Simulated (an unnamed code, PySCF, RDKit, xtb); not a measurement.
**Solving CH3BBrF, step by step**

Task: start from the formula CH3BBrF, draw up candidate structures, narrow them down in stages, and characterise the one that lies lowest at 298.15 K.

Plan: many cheap relaxations first (GFN2-xTB), then density-functional screening, relaxation at B3LYP-D3(BJ)/def2-SVP, vibrations and a final energy. The numbers are computed, not measured.

8 further runs of the same task are left out: 8 set aside as unsound or not needed.

## (1) Candidates

A program enumerates the bonding patterns with one Lewis structure each (two rings at most, one unusual centre or charged pair), with their diastereomers. O–O, O–halogen and N–halogen bonds and N–N–N chains are not drawn. That gives 8 candidates.

```
label             SMILES     spin
 c073    [BH3-][C+](F)Br  singlet
 c087     F[CH+][BH2-]Br  singlet
 c135              FCBBr  singlet
 c150            CB(F)Br  singlet
 c207  [CH2+][B@H-](F)Br  singlet
 c292              FBCBr  singlet
 c327        B[C@H](F)Br  singlet
 c852     F[BH2-][CH+]Br  singlet
```

Candidates are built by distance geometry, with a force field where one applies, in up to four conformers (letters a to d). 6 starts with atoms placed at random are added, to find patterns that the rules miss.

## (2) Cheap relaxation of all starts

All 18 starts are relaxed the same way. One of them, c073a (enumerated, embedded by distance geometry and UFF), in full:

Input file start.xyz:

```xyz
7
c073a
C     -1.685785    -2.041840    -0.692601
B     -0.672979    -1.128457     0.075399
Br    -2.562088    -1.426600    -2.265748
F     -1.935551    -3.333077    -0.183836
H     -1.085143    -0.933227     1.228415
H     -0.578685    -0.086858    -0.461941
H      0.386720    -1.642435     0.132374
```

Run with:

```console
$ xtb start.xyz --gfn 2 --opt
```

The program printed, shortened:

```text
* xtb version 6.7.1
[...]
          :  # basis functions                  25          :
[...]
          :  # electrons                        24          :
[...]
          :  Hamiltonian                  GFN2-xTB          :
[...]
          :  net charge                          0          :
          :  unpaired electrons                  0          :
[...]
   *** convergence criteria satisfied after 16 iterations ***
[...]
   *** GEOMETRY OPTIMIZATION CONVERGED AFTER 8 ITERATIONS ***
[...]
   *** convergence criteria satisfied after 3 iterations ***
[...]
         ::                     SUMMARY                     ::
         :::::::::::::::::::::::::::::::::::::::::::::::::::::
         :: total energy             -13.649968076613 Eh    ::
         :: gradient norm              0.000390568195 Eh/a0 ::
         :: HOMO-LUMO gap              2.203991851327 eV    ::
         ::.................................................::
         :: SCC energy               -13.720207076335 Eh    ::
         :: -> isotropic ES            0.034022849307 Eh    ::
         :: -> anisotropic ES          0.005762408760 Eh    ::
         :: -> anisotropic XC         -0.001761595453 Eh    ::
         :: -> dispersion             -0.003449118482 Eh    ::
         :: repulsion energy           0.070238999722 Eh    ::
         :: add. restraining           0.000000000000 Eh    ::
         :: total charge               0.000000000000 e     ::
         :::::::::::::::::::::::::::::::::::::::::::::::::::::
[...]
        12        2.0000           -0.4192058             -11.4072 (HOMO)
        13                         -0.3382106              -9.2032 (LUMO)
[...]
          | TOTAL ENERGY              -13.649968076613 Eh   |
          | GRADIENT NORM               0.000390568195 Eh/α |
          | HOMO-LUMO GAP               2.203991851327 eV   |
           -------------------------------------------------
[...]
```

## (3) The minima found

18 of the 18 relaxations converged; 5 ended on a minimum already found. 13 distinct structures remain:

```
label   start          SMILES after     spin  energy (kcal/mol)           note
c150a   drawn               CB(F)Br  singlet                0.0               
c292a   drawn                 FBCBr  singlet               26.7               
c852a   drawn                 FBCBr  singlet               26.8  bonds changed
c135b   drawn                 FCBBr  singlet               35.6               
c087a   drawn                 FCBBr  singlet               38.0  bonds changed
c327a   drawn  [F][CH]1[BH2][Br]1 ‡  singlet               60.4  bonds changed
 c224  random               Br.C=BF  singlet               65.4     fell apart
c852b   drawn        F[BH2-][CH+]Br  singlet               75.2               
c087b   drawn        F[CH+][BH2-]Br  singlet               75.7               
 c361  random               C=BBr.F  singlet               78.7     fell apart
 c380  random               C=BBr.F  singlet               81.4     fell apart
c073a   drawn       [BH3-][C+](F)Br  singlet               94.1               
 c203  random    [F][CH][BH][BrH] ‡  singlet               95.4
```

‡ marks the bonded skeleton alone, with all bonds drawn single: no Lewis structure was assigned that passes a check against the bond lengths.

## (4) Second filter: single points

A choice of the minima (the low ones first, few conformers of a pattern, up to a cap) and the lowest that fell apart get a single point at r2SCAN-D4/def2-SVP on the tight-binding geometry, and one at HF/STO-3G for comparison. The lowest singlets are also tried as triplets at the same geometry (label ending in t). The first, c150a:

Input file input.yaml:

```yaml
crystal:
  periodic: [false, false, false]
  atoms:
    - symbol: C
      position_ang: [-0.672069, -1.131766, 0.102775]
    - symbol: B
      position_ang: [-1.762151, -1.949594, -0.680639]
    - symbol: Br
      position_ang: [-1.628313, -2.402547, -2.499745]
    - symbol: F
      position_ang: [-2.852291, -2.365193, -0.070075]
    - symbol: H
      position_ang: [0.179271, -0.847455, -0.510178]
    - symbol: H
      position_ang: [-1.102464, -0.222357, 0.524227]
    - symbol: H
      position_ang: [-0.299240, -1.702418, 0.954162]
basis:
  gaussian:
    orbitals: def2-SVP
magnetization:
  spin_polarized: false
  initial_magnetization: 0
hamiltonian:
  xc: r2scan
  dispersion: d4
scf:
  lower_state_search: off
output: {orbitals: {seedname: orbitals}}
```

Run with:

```console
$ dft run input.yaml --threads 2 --pin off --max-ram 4350MiB --events-out events.jsonl --progress --plain --runs-dir runs
```

The program printed, shortened:

```text
Warning: RAYON_NUM_THREADS=2 ignored (pool sized by the plan → 2); use --threads N
Functional definition: r2SCAN
  name "r2SCAN"
[...]
979 factors; their error is unknown
[...]
mean field -74513.96979751 eV, -2738.3378826758 hartree, gradient 5.1e-6 eV, S^2 0.000000; 0 other end points of the search recorded, 0 dependent functions left out
reference -74513.96980515 eV, -2738.3378829563 hartree; 29, 29 occupied and 60, 60 virtual orbitals, 979 factors
Total energy: -74513.99813687 eV, -2738.3389241280 hartree
Checks for a lower state left out: stability, starts, cluster_reference, orbital_swaps, neighbouring_geometries, increment
```

Run time: 1.3 s. Hardware: 2 threads of Intel Xeon Platinum 8259CL at 2.50GHz (Skylake/Cascade Lake), shared host.

Relative energies in kcal/mol, each column from its lowest structure that stays in one piece:

```
 label   SMILES     spin  GFN2-xTB  HF/STO-3G  r2SCAN-D4/def2-SVP
 c150a  CB(F)Br  singlet       0.0        0.0                 0.0
 c292a    FBCBr  singlet      26.7       36.6                38.1
 c852a    FBCBr  singlet      26.8       37.2                39.8
 c087a    FCBBr  singlet      38.0       57.6                62.9
 c135b    FCBBr  singlet      35.6       58.5                63.4
  c224  Br.C=BF  singlet      65.4      113.9                75.3
c150at  CB(F)Br  triplet         –          –               140.9
c292at    FBCBr  triplet         –          –               145.9
```

## (5) Relaxing the best candidates

3 candidates are relaxed at B3LYP-D3(BJ)/def2-SVP (chosen among the lowest in one piece). The first, c150a:

input.yaml, as its differences from that of step 4:

```diff
@@ -18,12 +18,5 @@
 basis:
-  gaussian:
-    orbitals: def2-SVP
-magnetization:
-  spin_polarized: false
-  initial_magnetization: 0
-hamiltonian:
-  xc: r2scan
-  dispersion: d4
-scf:
-  lower_state_search: off
-output: {orbitals: {seedname: orbitals}}
+  gaussian: {orbitals: def2-SVP}
+hamiltonian: {xc: {name: B3LYP}, dispersion: d3bj}
+scf: {lower_state_search: "off"}
+relax: {f_tol: 0.003}
```

Run with:

```console
$ dft run input.yaml --threads 2 --pin off --max-ram 4350MiB --events-out events.jsonl --progress --plain --runs-dir runs
```

The program printed, shortened:

```text
Warning: RAYON_NUM_THREADS=2 ignored (pool sized by the plan → 2); use --threads N
[...]
Functional definition: B3LYP
  name "B3LYP"
[...]
962 factors; integrals over basis functions are off by at most 2.7e-4 eV
[...]
mean field -74517.33663355 eV, -2738.4616116180 hartree, gradient 6.9e-6 eV, S^2 0.000000; 0 other end points of the search recorded, 0 dependent functions left out
[...]
Atom 3 at    -2.849427    -2.355650    -0.039302 Å, force    -0.001865    -0.001015     0.000913 eV/Å
Atom 4 at     0.191459    -0.844807    -0.521088 Å, force    -0.000343    -0.000319    -0.000330 eV/Å
Atom 5 at    -1.124808    -0.219110     0.522457 Å, force    -0.000231    -0.000451    -0.000903 eV/Å
Atom 6 at    -0.310177    -1.721629     0.959853 Å, force    -0.000555    -0.000469    -0.001080 eV/Å
Dipole moment:     0.206784     0.169515     0.197831 e Å
Checks for a lower state left out: stability, starts, cluster_reference, orbital_swaps, neighbouring_geometries, increment
```

Wall time 12 s (2 threads of Intel Xeon Platinum 8259CL at 2.50GHz (Skylake/Cascade Lake), shared host).

Energy change by step (eV): 0.0000, -0.0389, -0.0440, -0.0441, -0.0442, -0.0442.

After the run. Bond lengths: C1–B2 1.559 Å, B2–Br3 1.934 Å, B2–F4 1.322 Å, C1–H5 1.097 Å, C1–H6 1.105 Å, C1–H7 1.105 Å. Angles: C1–B2–Br3 123.1°, C1–B2–F4 120.6°, Br3–B2–F4 116.3°, B2–C1–H5 114.1°, B2–C1–H6 109.2°, B2–C1–H7 109.2°, H5–C1–H6 109.0°, H5–C1–H7 109.0°, H6–C1–H7 106.0°.

## (6) The relaxed candidates

```
label     spin  r2SCAN-D4/def2-SVP (kcal/mol)  B3LYP-D3(BJ)/def2-SVP, relaxed (kcal/mol)  time                   note
c150a  singlet                            0.0                                        0.0  12 s                       
c292a  singlet                           38.1                                       35.8  16 s                       
c852a  singlet                           39.8                                       35.8  41 s  same minimum as c292a
```

c150a: Bond lengths: C1–B2 1.559 Å, B2–Br3 1.934 Å, B2–F4 1.322 Å, C1–H5 1.097 Å, C1–H6 1.105 Å, C1–H7 1.105 Å. Angles: C1–B2–Br3 123.1°, C1–B2–F4 120.6°, Br3–B2–F4 116.3°, B2–C1–H5 114.1°, B2–C1–H6 109.2°, B2–C1–H7 109.2°, H5–C1–H6 109.0°, H5–C1–H7 109.0°, H6–C1–H7 106.0°.

c292a: Bond lengths: C1–B2 1.570 Å, C1–Br3 1.990 Å, B2–F4 1.325 Å, B2–H5 1.206 Å, C1–H6 1.096 Å, C1–H7 1.097 Å. Angles: C1–B2–F4 119.3°, B2–C1–Br3 98.1°, C1–B2–H5 122.7°, F4–B2–H5 118.0°, B2–C1–H6 116.3°, B2–C1–H7 116.3°, Br3–C1–H6 106.1°, Br3–C1–H7 106.7°, H6–C1–H7 111.4°.

c852a: Bond lengths: C1–B2 1.570 Å, C1–Br3 1.990 Å, B2–F4 1.325 Å, B2–H5 1.206 Å, C1–H6 1.096 Å, C1–H7 1.097 Å. Angles: C1–B2–F4 119.3°, B2–C1–Br3 98.1°, C1–B2–H5 122.7°, F4–B2–H5 118.0°, B2–C1–H6 116.3°, B2–C1–H7 116.3°, Br3–C1–H6 106.1°, Br3–C1–H7 106.7°, H6–C1–H7 111.4°.

## (7) Are they minima? Harmonic frequencies

The lowest few in one piece go on as finalists. Harmonic vibrations at B3LYP-D3(BJ)/def2-SVP test each finalist and give the zero-point energy and the thermal terms. The first, c150a:

Input file input.yaml:

```yaml
crystal:
  periodic: [false, false, false]
  atoms:
    - {symbol: C, position_ang: [-0.668086, -1.130902, 0.097769]}
    - {symbol: B, position_ang: [-1.759176, -1.943415, -0.663412]}
    - {symbol: Br, position_ang: [-1.617042, -2.405816, -2.535750]}
    - {symbol: F, position_ang: [-2.849427, -2.355650, -0.039302]}
    - {symbol: H, position_ang: [0.191459, -0.844807, -0.521088]}
    - {symbol: H, position_ang: [-1.124808, -0.219110, 0.522457]}
    - {symbol: H, position_ang: [-0.310177, -1.721629, 0.959853]}
basis:
  gaussian:
    orbitals: def2-SVP
hamiltonian:
  xc: {name: B3LYP}
  dispersion: d3bj
scf:
  lower_state_search: off
phonons: {}
```

Run with:

```console
$ dft run input.yaml --threads 2 --pin off --max-ram 4350MiB --events-out events.jsonl --progress --plain --runs-dir runs
```

The program printed, shortened:

```text
Warning: RAYON_NUM_THREADS=2 ignored (pool sized by the plan → 2); use --threads N
[... 2 set-up lines as earlier in the session ...]
[...]
962 factors; integrals over basis functions are off by at most 3.5e-4 eV
[...]
mean field -74517.38210816 eV, -2738.4632827793 hartree, gradient 6.2e-6 eV, S^2 0.000000; 0 other end points of the search recorded, 0 dependent functions left out
[...]
reference -74517.38232546 eV, -2738.4632907646 hartree; 29, 29 occupied and 60, 60 virtual orbitals, 962 factors
[...]
WARN: phonons: modes at or below zero, which the zero-point energy, F, S and C_V leave out: 1, the lowest at -40.22 cm⁻¹. A minimum has none, and a first-order saddle one
[...]
Atom 4 at     0.191459    -0.844807    -0.521088 Å, force    -0.000353    -0.000320    -0.000333 eV/Å
Atom 5 at    -1.124808    -0.219110     0.522457 Å, force    -0.000233    -0.000468    -0.000915 eV/Å
Atom 6 at    -0.310177    -1.721629     0.959853 Å, force    -0.000566    -0.000478    -0.001081 eV/Å
Dipole moment:     0.206785     0.169516     0.197832 e Å
Vibrations: -40.22 264.37 327.64 431.29 532.40 851.00 874.88 1052.30 1293.85 1382.29 1426.14 1435.38 3026.77 3091.83 3160.03 cm⁻¹, zero-point energy 1.187158 eV
Checks for a lower state left out: stability, starts, cluster_reference, orbital_swaps, neighbouring_geometries, increment
```

Run time: 71 s. Hardware: 2 threads of Intel Xeon Platinum 8259CL at 2.50GHz (Skylake/Cascade Lake), shared host.

## (8) c150a is a saddle point: moving off it

The lowest mode of c150a is imaginary, 40i cm⁻¹. The structure is pushed 0.25 Å along it and relaxed again.

Input file input.yaml:

```yaml
crystal:
  periodic: [false, false, false]
  atoms:
    - {symbol: C, position_ang: [-0.663609, -1.141446, 0.091318]}
    - {symbol: B, position_ang: [-1.749829, -1.959675, -0.661279]}
    - {symbol: Br, position_ang: [-1.615542, -2.399247, -2.539683]}
    - {symbol: F, position_ang: [-2.841925, -2.364320, -0.032303]}
    - {symbol: H, position_ang: [0.280064, -1.025178, -0.475852]}
    - {symbol: H, position_ang: [-1.097428, -0.104965, 0.308626]}
    - {symbol: H, position_ang: [-0.464063, -1.594026, 1.102032]}
basis:
  gaussian: {orbitals: def2-SVP}
magnetization: {spin_polarized: false}
hamiltonian: {xc: {name: B3LYP}, dispersion: d3bj}
scf: {lower_state_search: off}
relax: {f_tol: 0.003}
```

Run with:

```console
$ dft run input.yaml --threads 2 --pin off --max-ram 4350MiB --events-out events.jsonl --progress --plain --runs-dir runs
```

The program printed, shortened:

```text
Warning: RAYON_NUM_THREADS=2 ignored (pool sized by the plan → 2); use --threads N
[...]
[... 2 set-up lines as earlier in the session ...]
[...]
962 factors; integrals over basis functions are off by at most 3.5e-4 eV
[...]
mean field -74517.34934331 eV, -2738.4620786930 hartree, gradient 6.3e-6 eV, S^2 0.000000; 0 other end points of the search recorded, 0 dependent functions left out
[...]
Atom 3 at    -2.732344    -2.585683    -0.000546 Å, force    -0.001510    -0.000930     0.000668 eV/Å
Atom 4 at     0.316047    -1.187173    -0.363054 Å, force    -0.001026     0.000243     0.000752 eV/Å
Atom 5 at    -0.991662    -0.081646     0.079559 Å, force    -0.000150    -0.001015    -0.000293 eV/Å
Atom 6 at    -0.596418    -1.428155     1.172809 Å, force     0.000081     0.000483    -0.001000 eV/Å
Dipole moment:     0.207134     0.183512     0.189381 e Å
Checks for a lower state left out: stability, starts, cluster_reference, orbital_swaps, neighbouring_geometries, increment
```

It took 49 s on 2 threads of Intel Xeon Platinum 8259CL at 2.50GHz (Skylake/Cascade Lake), shared host.

The energy changes by -0.03 kcal/mol.

## (9) Thermal terms of the finalists

At 298.15 K and 1 atm, ideal gas, rigid rotor and harmonic oscillator:

```
label   SMILES     spin  point group  lowest mode (cm⁻¹)  zero-point (kcal/mol)  G − E (kcal/mol)
c150a  CB(F)Br  singlet           C1                  39                   27.4               8.0
c292a    FBCBr  singlet           C1                  84                   27.1               8.1
```

Chiral structures get −RT ln 2 for their mirror image.

## (10) The final energy

Each finalist gets a single point at CCSD(T)/def2-TZVP.

c150a, CCSD(T)/def2-TZVP:

Input file input.yaml:

```yaml
crystal:
  periodic: [false, false, false]
  atoms:
    - symbol: C
      position_ang: [-0.673942, -1.140703, 0.112826]
    - symbol: B
      position_ang: [-1.743766, -1.987806, -0.641154]
    - symbol: Br
      position_ang: [-1.730248, -2.177692, -2.567581]
    - symbol: F
      position_ang: [-2.732344, -2.585683, -0.000546]
    - symbol: H
      position_ang: [0.316047, -1.187173, -0.363054]
    - symbol: H
      position_ang: [-0.991662, -0.081646, 0.079559]
    - symbol: H
      position_ang: [-0.596418, -1.428155, 1.172809]
basis:
  gaussian: {orbitals: def2-TZVP}
magnetization: {spin_polarized: false, initial_magnetization: 0}
correlation: {method: ccsd_t, frozen_orbitals: {Br: 9, F: 1, C: 1, H: 0, B: 1}}
```

Run with:

```console
$ dft run input.yaml --threads 2 --pin off --max-ram 4350MiB --events-out events.jsonl --progress --plain --runs-dir runs
```

The program printed, shortened:

```text
Warning: RAYON_NUM_THREADS=2 ignored (pool sized by the plan → 2); use --threads N
Functional definition: HF
  name "HF"
[...]
1080 factors; integrals over basis functions are off by at most 1.2e-3 eV
[...]
mean field -74459.44448594 eV, -2736.3341144342 hartree, gradient 5.3e-6 eV, S^2 0.000000; 0 other end points of the search recorded, 0 dependent functions left out
12 core orbitals not correlated: weight in the atoms' cores, before any rotation towards them, 1.000 or more for the frozen orbitals, at most 0.000 for the correlated occupied ones
reference -74459.44448594 eV, -2736.3341144342 hartree; 17, 17 occupied and 130, 130 virtual orbitals, 1080 factors
second order -21.44712233 eV of doubles, -0.00000000 eV of singles
cycle   1  -21.55259132 eV  change   -1.1e-1 eV  update   9.3e-2
[...]
cycle   9  -22.08493911 eV  change   -2.9e-5 eV  update   1.7e-5
perturbative correction -0.75717982 eV, -0.0278258453 hartree
Total energy: -74482.28660488 eV, -2737.1735468221 hartree
```

Wall time 43 s (2 threads of Intel Xeon Platinum 8259CL at 2.50GHz (Skylake/Cascade Lake), shared host); peak memory 1.3 GiB.

## (11) c292a at CCSD(T)/def2-TZVP

Input file input.yaml:

```yaml
crystal:
  periodic: [false, false, false]
  atoms:
    - {symbol: C, position_ang: [-2.116411, 0.242966, 0.460773]}
    - {symbol: B, position_ang: [-1.034633, 1.210163, -0.137484]}
    - {symbol: Br, position_ang: [-1.649498, -1.382013, -0.588114]}
    - {symbol: F, position_ang: [-1.375771, 2.038614, -1.113816]}
    - {symbol: H, position_ang: [0.110774, 1.220318, 0.239699]}
    - {symbol: H, position_ang: [-1.993511, -0.030290, 1.515012]}
    - {symbol: H, position_ang: [-3.162051, 0.478640, 0.228082]}
basis:
  gaussian:
    orbitals: def2-TZVP
correlation:
  method: ccsd_t
  frozen_orbitals: {Br: 9, F: 1, C: 1, H: 0, B: 1}
```

Run with:

```console
$ dft run input.yaml --threads 2 --pin off --max-ram 4350MiB --events-out events.jsonl --progress --plain --runs-dir runs
```

The program printed, shortened:

```text
Warning: RAYON_NUM_THREADS=2 ignored (pool sized by the plan → 2); use --threads N
[... 2 set-up lines as earlier in the session ...]
[...]
1079 factors; integrals over basis functions are off by at most 1.2e-3 eV
[...]
mean field -74457.94494034 eV, -2736.2790071499 hartree, gradient 2.8e-6 eV, S^2 0.000000; 0 other end points of the search recorded, 0 dependent functions left out
12 core orbitals not correlated: weight in the atoms' cores, before any rotation towards them, 1.000 or more for the frozen orbitals, at most 0.000 for the correlated occupied ones
reference -74457.94494034 eV, -2736.2790071499 hartree; 17, 17 occupied and 130, 130 virtual orbitals, 1079 factors
second order -21.38043125 eV of doubles, -0.00000000 eV of singles
cycle   1  -21.49875061 eV  change   -1.2e-1 eV  update   9.5e-2
[...]
cycle   9  -22.06833506 eV  change   -2.8e-5 eV  update   2.4e-5
perturbative correction -0.76388537 eV, -0.0280722696 hartree
Total energy: -74480.77716078 eV, -2737.1180757746 hartree
```

Wall time 42 s (2 threads of Intel Xeon Platinum 8259CL at 2.50GHz (Skylake/Cascade Lake), shared host); peak memory 1.3 GiB.

## (12) The ranking

Energies in kcal/mol from c150a; G adds the thermal terms to the CCSD(T)/def2-TZVP energy. The columns left of the relaxed level are at the tight-binding geometries.

```
label   SMILES     spin  GFN2-xTB  HF/STO-3G  r2SCAN-D4/def2-SVP  B3LYP-D3(BJ)/def2-SVP  HF/def2-TZVP  MP2/def2-TZVP  CCSD(T)/def2-TZVP     G  share at equilibrium     T1
c150a  CB(F)Br  singlet       0.0        0.0                 0.0                    0.0           0.0            0.0                0.0   0.0               100.0 %  0.010
c292a    FBCBr  singlet      26.7       36.6                38.1                   35.8          34.6           36.1               34.8  34.9               < 0.1 %  0.010
```

Lowest found: c150a, `CB(F)Br`, a singlet of point group C1. Bond lengths: C1–B2 1.559 Å, B2–Br3 1.936 Å, B2–F4 1.321 Å, C1–H5 1.099 Å, C1–H6 1.106 Å, C1–H7 1.101 Å. Angles: C1–B2–Br3 122.0°, C1–B2–F4 121.7°, Br3–B2–F4 116.3°, B2–C1–H5 112.7°, B2–C1–H6 108.0°, B2–C1–H7 111.8°, H5–C1–H6 106.6°, H5–C1–H7 110.0°, H6–C1–H7 107.4°.

```xyz
7

C    -0.6739   -1.1407    0.1128
B    -1.7438   -1.9878   -0.6412
Br   -1.7302   -2.1777   -2.5676
F    -2.7323   -2.5857   -0.0005
H     0.3160   -1.1872   -0.3631
H    -0.9917   -0.0816    0.0796
H    -0.5964   -1.4282    1.1728
```

(Continued in part 2 of 2.)
